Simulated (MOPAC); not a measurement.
**C2H2AlFO (SMILES [OH][Al]1[CH]=[C]1F): PM7- (COSMO hexane)**

What is the vertical ionisation energy of C2H2AlFO at PM7- (COSMO hexane)? 

The results are computed with MOPAC 23.2.5.

### Step 1. The molecule

C2H2AlFO: 7 atoms, total charge 0, spin state singlet. As SMILES, `[OH][Al]1[CH]=[C]1F`. The shape comes from GFN2-xTB, which is rough for such elements, and wasn't checked as a minimum. This is one conformer, not always the lowest.

Bond lengths: O1–Al2 1.636 Å, Al2–C3 1.941 Å, Al2–C4 1.960 Å, C3–C4 1.377 Å, C4–F5 1.363 Å, O1–H6 0.952 Å, C3–H7 1.087 Å. Angles: O1–Al2–C3 160.9°, O1–Al2–C4 157.8°, C3–Al2–C4 41.3°, Al2–C3–C4 70.1°, Al2–C4–C3 68.6°, Al2–C4–F5 171.9°, C3–C4–F5 119.5°, Al2–O1–H6 179.8°, Al2–C3–H7 163.7°, C4–C3–H7 126.2°.

### Step 2. The energy at PM7- (COSMO hexane)

File input.mop:

```
MULLIK 1SCF PRECISE CHARGE=0 EPS=1.88 PM7- AUX(PRECISION=6) T=10M THREADS=1
C2H2AlFO
[OH][Al]1[CH]=[C]1F
O     -1.592810 1     0.542720 1     1.669000 1
Al    -0.496160 1     0.142060 1     0.523170 1
C      0.717350 1    -0.910990 1    -0.566510 1
C      0.746190 1     0.405160 1    -0.970360 1
F      1.559400 1     0.773020 1    -1.999840 1
H     -2.229390 1     0.774530 1     2.337950 1
H      1.295420 1    -1.726510 1    -0.993420 1
```

The run is started by

```sh
$ mopac input.mop
```

input.out:

```text
MOPAC v23.2.5
PM7- CALCULATION RESULTS
[...]
           Empirical Formula: C2 H2 O Al F  =     7 atoms
      MOLECULAR POINT GROUP   :   Cs
[...]
     SCF FIELD WAS ACHIEVED
[...]
          FINAL HEAT OF FORMATION =        -60.42595 KCAL/MOL =    -252.82218 KJ/MOL
          VAN DER WAALS AREA      =        117.41 SQUARE ANGSTROMS
          DIELECTRIC ENERGY       =         -0.10182 EV
          COSMO AREA              =        117.41 SQUARE ANGSTROMS
          COSMO VOLUME            =        104.13 CUBIC ANGSTROMS
          IONIZATION POTENTIAL    =         10.415667 EV
          HOMO LUMO ENERGIES (EV) =        -10.416  0.350
          NO. OF FILLED LEVELS    =         13
          MOLECULAR WEIGHT        =         88.0171         POINT GROUP:  Cs
[...]
                             CARTESIAN COORDINATES
   1    O       -1.592810000     0.542720000     1.669000000
   2   Al       -0.496160000     0.142060000     0.523170000
   3    C        0.717350000    -0.910990000    -0.566510000
   4    C        0.746190000     0.405160000    -0.970360000
   5    F        1.559400000     0.773020000    -1.999840000
   6    H       -2.229390000     0.774530000     2.337950000
   7    H        1.295420000    -1.726510000    -0.993420000
           Empirical Formula: C2 H2 O Al F  =     7 atoms
      MOLECULAR POINT GROUP   :   Cs
[...]
              NET ATOMIC CHARGES AND DIPOLE CONTRIBUTIONS
  ATOM NO.   TYPE          CHARGE      No. of ELECS.   s-Pop       p-Pop       d-Pop
    1          O          -0.470701        6.4707     1.57587     4.89483
    2         Al           0.383053        2.6169     0.17631     1.62472     0.81591
    3          C          -0.333445        4.3334     1.12004     3.21340
    4          C           0.120467        3.8795     1.17206     2.70748
    5          F          -0.242854        7.2429     1.96895     5.27391
    6          H           0.407404        0.5926     0.59260
    7          H           0.136075        0.8639     0.86393
 DIPOLE           X         Y         Z       TOTAL
 POINT-CHG.    -3.364     0.213     3.793     5.075
 HYBRID        -0.502     0.025     0.560     0.752
 SUM           -3.866     0.238     4.353     5.827
[...]
 * JOB ENDED NORMALLY *
[...]
```

It took 0.04 s on 1 thread of Arm Neoverse N1, shared host.

### Step 3. The doublet cation at the same level

File calc.mop:

```
pm7- mullik 1scf eps=1.88 doublet charge=1 rhf precise aux(precision=6) threads=1
C2H2AlFO

O     -1.592810 1     0.542720 1     1.669000 1
Al    -0.496160 1     0.142060 1     0.523170 1
C      0.717350 1    -0.910990 1    -0.566510 1
C      0.746190 1     0.405160 1    -0.970360 1
F      1.559400 1     0.773020 1    -1.999840 1
H     -2.229390 1     0.774530 1     2.337950 1
H      1.295420 1    -1.726510 1    -0.993420 1
```

The run is started by

```sh
$ mopac calc.mop
```

calc.out:

```text
MOPAC v23.2.5
PM7- CALCULATION RESULTS
[...]
           Empirical Formula: C2 H2 O Al F  =     7 atoms
      MOLECULAR POINT GROUP   :   Cs
[...]
     SCF FIELD WAS ACHIEVED
[...]
          FINAL HEAT OF FORMATION =        145.80419 KCAL/MOL =     610.04475 KJ/MOL
          VAN DER WAALS AREA      =        117.41 SQUARE ANGSTROMS
          DIELECTRIC ENERGY       =         -0.95321 EV
          COSMO AREA              =        117.41 SQUARE ANGSTROMS
          COSMO VOLUME            =        104.13 CUBIC ANGSTROMS
          IONIZATION POTENTIAL    =         15.876055 EV          STATE:   1 DOUBLET A'
          HOMO (SOMO) LUMO (EV)   =      -15.568 (-11.701) -3.562
          NO. OF FILLED LEVELS    =         12
          AND NO. OF OPEN LEVELS  =          1
          MOLECULAR WEIGHT        =         88.0171         POINT GROUP:  Cs
[...]
                             CARTESIAN COORDINATES
   1    O       -1.592810000     0.542720000     1.669000000
   2   Al       -0.496160000     0.142060000     0.523170000
   3    C        0.717350000    -0.910990000    -0.566510000
   4    C        0.746190000     0.405160000    -0.970360000
   5    F        1.559400000     0.773020000    -1.999840000
   6    H       -2.229390000     0.774530000     2.337950000
   7    H        1.295420000    -1.726510000    -0.993420000
           Empirical Formula: C2 H2 O Al F  =     7 atoms
      MOLECULAR POINT GROUP   :   Cs
[...]
              NET ATOMIC CHARGES AND DIPOLE CONTRIBUTIONS
  ATOM NO.   TYPE          CHARGE      No. of ELECS.   s-Pop       p-Pop       d-Pop
    1          O          -0.444560        6.4446     1.56676     4.87780
    2         Al           0.707140        2.2929     0.12028     1.27369     0.89890
    3          C          -0.119507        4.1195     1.18538     2.93413
    4          C           0.297012        3.7030     1.23336     2.46963
    5          F          -0.078420        7.0784     1.97230     5.10612
    6          H           0.432919        0.5671     0.56708
    7          H           0.205417        0.7946     0.79458
 DIPOLE           X         Y         Z       TOTAL
 POINT-CHG.    -1.980    -1.060     2.568     3.411
 HYBRID         0.180     0.204    -0.273     0.385
 SUM           -1.800    -0.857     2.295     3.040
[...]
 * JOB ENDED NORMALLY *
[...]
```

Run time: 0.08 s. Hardware: 1 thread of Arm Neoverse N1, shared host.

### Step 4. What came out

At PM7- (COSMO hexane):

| quantity | value |
| --- | --- |
| singlet C2H2AlFO: dipole moment | 5.83 D |
| singlet C2H2AlFO: HOMO energy | -10.42 eV |
| singlet C2H2AlFO: LUMO energy | 0.35 eV |
| singlet C2H2AlFO: HOMO–LUMO gap | 10.77 eV |
| singlet C2H2AlFO: heat of formation | -60.4 kcal/mol |
| doublet cation: heat of formation | 145.8 kcal/mol |
| vertical ionisation energy (to the doublet cation) | 8.943 eV |

**Reading.** The vertical ionisation energy comes to 8.94 eV (206 kcal/mol). Mulliken charges (doublet cation) run from -0.57 on O1 to +1.18 on Al2.
